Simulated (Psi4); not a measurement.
# InHF2 (SMILES [F][InH][F]) at TPSSh/def2-TZVP (core potential)

What is the energy change on altering one bond length of InHF2 at TPSSh/def2-TZVP (core potential)? 

The calculation is run with Psi4 1.11.

2 further runs of the same task are left out: 2 set aside as unsound or not needed. Runs told in other sessions of the task aren't counted.

**1. The structure to begin with**

The species is InHF2 (4 atoms), meant as a singlet with charge 0. As SMILES, `[F][InH][F]`. Geometry: relaxed at PBE0-D4/def2-TZVP.

Bond lengths: F1–In2 1.935 Å, In2–F3 1.935 Å, In2–H4 1.681 Å. Angles: F1–In2–F3 106.8°, F1–In2–H4 126.6°, F3–In2–H4 126.6°.

**2. A single-point energy at TPSSh/def2-TZVP (core potential)**

Contents of job.dat:

```
memory 2.2 GB

molecule m {
  0 1
  F     -1.694300    -0.668800     0.241700
  In     0.043800     0.113800    -0.088400
  F      1.340800    -1.004700     0.811200
  H      0.365400     1.499400    -0.984800
  symmetry c1
}

set reference rks
set puream true
set e_convergence 1e-09
set d_convergence 1e-08
set scf_type pk
set dft_radial_points 99
set dft_spherical_points 590

E, wfn = energy('tpssh/def2-TZVP', return_wfn=True)
oeprop(wfn, 'MULLIKEN_CHARGES', 'DIPOLE', 'QUADRUPOLE', title='TPSSH')
print_variables()
```

Run with:

```
$ psi4 -i job.dat -o job.out -n 1
```

job.out, cut to the lines that bear on the results:

```text
[...]
    !!!  WARNING: ECP capability is in beta. Please check occupations closely.  !!!
[...]
  Running in c1 symmetry.
[...]
  Nuclear repulsion =  126.753633381027427
[...]
  Multiplicity = 1
[...]
  Nalpha       = 20
  Nbeta        = 20
[...]
    Number of basis functions: 118
[...]
   @RKS iter   1:  -390.25660374648976   -1.05633e+00   7.02546e-03 ADIIS/DIIS
[...]
   @RKS iter  11:  -390.48463664297367   -2.01794e-11   9.80537e-09 DIIS
[...]
    Orbital Energies [Eh]
    ---------------------
    Doubly Occupied:
       1A    -24.546320     2A    -24.546312     3A     -4.640792
       4A     -3.064546     5A     -3.051566     6A     -3.051095
       7A     -1.092052     8A     -1.090801     9A     -0.773662
      10A     -0.769671    11A     -0.768845    12A     -0.763888
      13A     -0.755081    14A     -0.449073    15A     -0.375593
      16A     -0.371250    17A     -0.357811    18A     -0.346034
      19A     -0.340835    20A     -0.332342
[...]
  @RKS Final Energy:  -390.48463664297367
   => Energetics <=
    Nuclear Repulsion Energy =            126.7536333810274272
    One-Electron Energy =                -868.0442987780479598
    Two-Electron Energy =                 385.1949782395528814
    DFT Exchange-Correlation Energy =     -34.3889494855059610
    Empirical Dispersion Energy =           0.0000000000000000
    VV10 Nonlocal Energy =                  0.0000000000000000
    Total Energy =                       -390.4846366429736690
[...]
 Multipole Moments:
 ------------------------------------------------------------------------------------
     Multipole            Electronic (a.u.)      Nuclear  (a.u.)        Total (a.u.)
 ------------------------------------------------------------------------------------
 L = 1.  Multiply by 2.5417464519 to convert [e a0] to [Debye]
 Dipole X            :          3.1904064           -2.9377079            0.2526985
 Dipole Y            :         13.7513313          -12.6618980            1.0894334
 Dipole Z            :         -8.8946001            8.1899711           -0.7046290
 Magnitude           :                                                    1.3218258
 L = 2.  Multiply by 1.3450342976 to convert [e a0^2] to [Debye ang]
 Quadrupole XX       :       -180.5012744          150.5557246          -29.9455499
 Quadrupole XY       :          5.6310790           -5.5075707            0.1235083
[...]
  Mulliken Charges: (a.u.)
   Center  Symbol    Alpha    Beta     Spin     Total
       1     F     4.73402  4.73402  0.00000 -0.46803
       2    IN    10.02132 10.02132  0.00000  0.95737
       3     F     4.73402  4.73402  0.00000 -0.46805
       4     H     0.51064  0.51064  0.00000 -0.02129
   Total alpha = 20.00000, Total beta = 20.00000, Total charge = -0.00000
  Variable Map:
  ----------------------------------------------------------------------------
  "CURRENT ENERGY"              =>    -390.484636642974
  "CURRENT REFERENCE ENERGY"    =>    -390.484636642974
[...]
```

Run time: 48 s. Hardware: 1 thread of Intel Xeon Platinum 8259CL at 2.50GHz (Skylake/Cascade Lake), shared host; peak memory 0.68 GiB.

**3. The distorted shape: energy and forces at TPSSh/def2-TZVP (core potential)**

Contents of input.in:

```
memory 2200 mb

molecule molecule1 {
  F
  In 1 R2
  F 2 R3 1 A3
  H 2 R4 1 A4 3 D4

  R2 = 1.934534
  R3 = 1.934562
  A3 = 106.8052
  R4 = 2.522
  A4 = 126.59953
  D4 = 179.99453
  units angstrom
  symmetry c1
}

set basis def2-TZVP
set puream true
set e_convergence 1e-09
set d_convergence 1e-08
set scf_type pk
set dft_radial_points 99
set dft_spherical_points 590

e, wfn = gradient("tpssh", return_wfn=True)
oeprop(wfn, "MULLIKEN_CHARGES", "MAYER_INDICES", "DIPOLE", title="TPSSH")
```

Run with:

```
$ psi4 -i input.in -o input.out -n 1
```

input.out, cut to the lines that bear on the results:

```text
[...]
  Running in c1 symmetry.
[...]
  Nuclear repulsion =  123.990778723734465
[...]
  Multiplicity = 1
[...]
  Nalpha       = 20
  Nbeta        = 20
[...]
    Number of basis functions: 118
[...]
   @RKS iter   1:  -389.99692011253990   -9.35371e-01   8.24179e-03 ADIIS/DIIS
[...]
   @RKS iter  13:  -390.41731596190846   -7.04858e-12   1.87963e-09 DIIS
[...]
  @RKS Final Energy:  -390.41731596190846
   => Energetics <=
    Nuclear Repulsion Energy =            123.9907787237344650
    One-Electron Energy =                -862.1175101014456459
    Two-Electron Energy =                 382.0036571201193851
    DFT Exchange-Correlation Energy =     -34.2942417043166472
    Empirical Dispersion Energy =           0.0000000000000000
    VV10 Nonlocal Energy =                  0.0000000000000000
    Total Energy =                       -390.4173159619084572
[...]
  -Total Gradient:
     Atom            X                  Y                   Z
    ------   -----------------  -----------------  -----------------
       1        0.000000651813    -0.003346466926     0.003350672941
       2       -0.000005577758    -0.039173072080    -0.029103792303
       3        0.000000651766     0.002229766365    -0.004168648088
       4        0.000004385952     0.040231402305     0.029878361859
[...]
 Multipole Moments:
 ------------------------------------------------------------------------------------
     Multipole            Electronic (a.u.)      Nuclear  (a.u.)        Total (a.u.)
 ------------------------------------------------------------------------------------
 L = 1.  Multiply by 2.5417464519 to convert [e a0] to [Debye]
 Dipole X            :         -0.0003343            0.0002696           -0.0000647
 Dipole Y            :         12.1678048          -11.3931162            0.7746886
 Dipole Z            :          9.0352801           -8.4600948            0.5751852
 Magnitude           :                                                    0.9648733
[...]
  Mulliken Charges: (a.u.)
   Center  Symbol    Alpha    Beta     Spin     Total
       1     F     4.72318  4.72318  0.00000 -0.44636
       2    IN    10.03313 10.03313  0.00000  0.93374
       3     F     4.72319  4.72319  0.00000 -0.44637
       4     H     0.52050  0.52050  0.00000 -0.04100
   Total alpha = 20.00000, Total beta = 20.00000, Total charge = -0.00000
  Mayer Bond Indices:
[...]
```

It took 62 s on 1 thread of Intel Xeon Platinum 8259CL at 2.50GHz (Skylake/Cascade Lake), shared host; peak memory 0.68 GiB.

**4. Results**

At TPSSh/def2-TZVP (core potential):

| quantity | value |
| --- | --- |
| first shape: total energy | -390.48464 Eh |
| first shape: dipole moment | 3.36 D |
| first shape: HOMO energy | -9.04 eV |
| first shape: LUMO energy | -2.26 eV |
| first shape: HOMO–LUMO gap | 6.79 eV |
| distorted shape: total energy | -390.41732 Eh |
| distorted shape: dipole moment | 2.45 D |
| distorted shape: HOMO energy | -8.23 eV |
| distorted shape: LUMO energy | -4.39 eV |
| distorted shape: HOMO–LUMO gap | 3.84 eV |
| distorted shape: largest force on an atom | 2.577 eV/Å |
| energy change with the In2–H4 bond stretched from 1.681 to 2.522 Å | 1.832 eV |

With the In2–H4 bond stretched from 1.681 to 2.522 Å the energy rises by 1.83 eV (177 kJ/mol). The first shape isn't relaxed at this level, so the change isn't measured from a minimum. Mulliken charges (first shape) run from -0.47 on F3 to +0.96 on In2; they depend strongly on the basis.
